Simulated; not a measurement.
A first try at vertical energies of changing the electron count of C3H7BO, SMILES CB1CCO1, using the Python package of the program (0.2.0).

The script reads `c3h7bo.xyz`:
```text
12

C    -1.41220    1.23660   -0.12550
B    -0.12580    0.46720   -0.38790
C     0.83290   -0.24310    0.63750
C     1.07630   -1.32140   -0.33960
O     0.20210   -0.70170   -1.28970
H    -1.25950    2.13760    0.55710
H    -2.19640    0.61090    0.30990
H    -1.79700    1.69840   -1.10840
H     0.35510   -0.54180    1.62670
H     1.80710    0.33050    0.82620
H     2.03250   -1.44890   -0.69090
H     0.56180   -2.27970    0.01860
```

The script, `ip_c3h7bo.py`:
```python
"""Vertical ionisation energy and electron affinity of C3H7BO."""

import dft

XC = "cam_b3lyp"


def single_point(molecule, charge=0, unpaired=0):
    calc = molecule.calculation().functional(XC)
    if charge:
        calc = calc.charge(charge)
    if unpaired:
        calc = calc.spin("collinear", total=unpaired)
    report = calc.run(threads=1).report
    if report["published_state_doubts"]:
        print("  doubts:", report["published_state_doubts"])
    return report["free_energy_ev"]

system = dft.Crystal.molecule_from_extxyz("c3h7bo.xyz")

# total-energy differences at one geometry
parent = single_point(system, 0, 0)
cation = single_point(system, 1, 1)
print(f"E(N)   = {parent:.5f} eV")
print(f"E(N-1) = {cation:.5f} eV  (1 unpaired)")
print(f"vertical ionisation energy {cation - parent:.3f} eV")
anion = single_point(system, -1, 1)
print(f"E(N+1) = {anion:.5f} eV  (1 unpaired)")
print(f"vertical electron affinity {parent - anion:.3f} eV" + ("" if anion < parent else " (unbound in this basis)"))
print(f"fundamental gap IP - EA = {cation + anion - 2 * parent:.3f} eV")
```

```console
$ python ip_c3h7bo.py
Traceback (most recent call last):
  File "ip_c3h7bo.py", line 22, in <module>
    parent = single_point(system, 0, 0)
  File "ip_c3h7bo.py", line 14, in single_point
    report = calc.run(threads=1).report
             ~~~~~~~~^^^^^^^^^^^
  ...
dft.RefusalError: crystal.periodic: [false, false, false] — plane waves serve no molecule in free space; run it in a periodic box (the manual's SCF settings, § Molecules in a box). Leave crystal.periodic out and type crystal.lattice, kpoints, scf.occupations.method, an open shell's moments and, for an ion, output.charged_corrections. Or set basis.gaussian
$ echo $?
1
```
(Library frames cut from the traceback.)

Why does it end like this?

The fault: no basis is stated. The correction:

```diff
--- before
+++ after
@@ -4,2 +4,3 @@
 
+BASIS = "def2-SVPD"
 XC = "cam_b3lyp"
@@ -8,3 +9,3 @@
 def single_point(molecule, charge=0, unpaired=0):
-    calc = molecule.calculation().functional(XC)
+    calc = molecule.calculation().basis(gaussian=BASIS).functional(XC)
     if charge:
```

With that change:

```console
$ python ip_c3h7bo.py
E(N)   = -5940.97515 eV
E(N-1) = -5931.00222 eV  (1 unpaired)
vertical ionisation energy 9.973 eV
E(N+1) = -5940.11044 eV  (1 unpaired)
vertical electron affinity -0.865 eV (unbound in this basis)
fundamental gap IP - EA = 10.838 eV
```

What to keep in mind:
- Total energies depend on the basis set; only differences at equal settings carry meaning.
- The geometry is a force-field or estimated start, not a minimum of this method, and the basis set is short of its limit. All parts are taken at fixed geometry, without zero-point energy. At an unrelaxed start these energies can be a whole eV from those at the minimum, and a small affinity can change sign.
- A negative electron affinity means that the anion is unbound here; its size hangs on the basis and tends to about zero as the basis grows, and so does its part in any gap built on it.
- It ran for 48 s on 1 thread of Intel(R) Xeon(R) Processor @ 2.30GHz, with other jobs on the host, peak memory 0.78 GiB.
